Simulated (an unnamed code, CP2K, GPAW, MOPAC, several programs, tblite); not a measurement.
# What each method gives for MgGeAs2 (ordering on zincblende)

MgGeAs2 as one 4-atom ordering (P-4m2) on the zincblende lattice, relaxed with r2SCAN in the unnamed code, was computed with several methods. Space group P-4m2 (No. 115), tetragonal; conventional cell a = 4.027 Å, c = 6.078 Å, 24.64 Å³ an atom. Mg has 4 As at 2.58 Å; As has 2 Ge at 2.47 Å and 2 Mg at 2.58 Å; Ge has 4 As at 2.47 Å. All values are calculated for a non-magnetic cell, which may be hypothetical.

```xyz
4
Lattice="4.0271 0.0000 0.0000 0.0000 4.0271 0.0000 0.0000 0.0000 6.0779" Properties=species:S:1:pos:R:3 pbc="T T T"
Mg    0.0000    0.0000    0.0000
As    0.0000    2.0135    1.6060
Ge    2.0135    2.0135    3.0389
As    2.0135    0.0000    4.4719
```

Gaps and times are for a single point on this cell; volume and bulk modulus come from each method's own relaxation or energy curve at fixed shape, which is too stiff where a cell has free coordinates or axes. Times are rough, from shared hosts (Arm Neoverse V2), and each method has its own mesh and cell size. A double dagger marks a value from a curve with shape and coordinates held. PM6 (MOPAC) and PM7 (MOPAC): levels, charges or heat of formation failed a check of plausibility, so no values are given. PM6 (MOPAC), PM7 (MOPAC), GFN1-xTB (tblite), GFN2-xTB (tblite) treat a cluster of cells at its zone centre, which samples few k points: where these miss a band edge, the gap comes out too large for that reason alone. Gaps from k meshes are read at a limited set of points (mesh, symmetry points, PBE's band edges), so each method's own least gap may be somewhat smaller. xTB and the PM methods were fitted mostly to molecules, and can miss a solid's gap by electronvolts. Minimal bases can be far off for gaps. d marks a direct gap, i an indirect one (no mark: not told apart), a dash a value that wasn't computed or didn't pass its checks.

```json
{"method": "light PBE (260 eV and a coarse mesh)", "kind": "light plane-wave", "gap (eV)": "overlap 0.12", "own volume (Å³/atom)": "–", "bulk modulus (GPa)": "–", "atoms computed": "4", "processor time": "1.5 s"}
{"method": "GFN1-xTB (tblite)", "kind": "tight binding", "gap (eV)": "0", "own volume (Å³/atom)": "23.14‡", "bulk modulus (GPa)": "53‡", "atoms computed": "72", "processor time": "–"}
{"method": "PBE/SZV (CP2K)", "kind": "small basis", "gap (eV)": "0", "own volume (Å³/atom)": "–", "bulk modulus (GPa)": "–", "atoms computed": "4", "processor time": "–"}
{"method": "GFN2-xTB (tblite)", "kind": "tight binding", "gap (eV)": "0.11", "own volume (Å³/atom)": "–", "bulk modulus (GPa)": "–", "atoms computed": "72", "processor time": "–"}
{"method": "PBE/DZVP (CP2K)", "kind": "small basis", "gap (eV)": "overlap 0.13", "own volume (Å³/atom)": "–", "bulk modulus (GPa)": "–", "atoms computed": "4", "processor time": "–"}
{"method": "PBE", "kind": "semilocal", "gap (eV)": "overlap 0.13", "own volume (Å³/atom)": "25.56", "bulk modulus (GPa)": "52‡", "atoms computed": "4", "processor time": "11 s"}
{"method": "PBE/single zeta (GPAW)", "kind": "small basis", "gap (eV)": "overlap 0.16", "own volume (Å³/atom)": "–", "bulk modulus (GPa)": "–", "atoms computed": "4", "processor time": "–"}
{"method": "PM6 (MOPAC)", "kind": "semi-empirical", "gap (eV)": "–", "own volume (Å³/atom)": "–", "bulk modulus (GPa)": "–", "atoms computed": "72", "processor time": "–"}
{"method": "PM7 (MOPAC)", "kind": "semi-empirical", "gap (eV)": "–", "own volume (Å³/atom)": "–", "bulk modulus (GPa)": "–", "atoms computed": "72", "processor time": "–"}
{"method": "r2SCAN", "kind": "semilocal", "gap (eV)": "0", "own volume (Å³/atom)": "24.64", "bulk modulus (GPa)": "58‡", "atoms computed": "4", "processor time": "21 s"}
```

Volumes against r2SCAN's: PBE +3.7 %.

With PBE and r2SCAN the bands overlap or touch, or nearly. Semilocal functionals can close a real gap, so this doesn't show a metal; small gaps of other methods may in turn close between the points read or with spin-orbit coupling, and the solid may be a semimetal.

The runs are scalar-relativistic, without spin-orbit coupling.
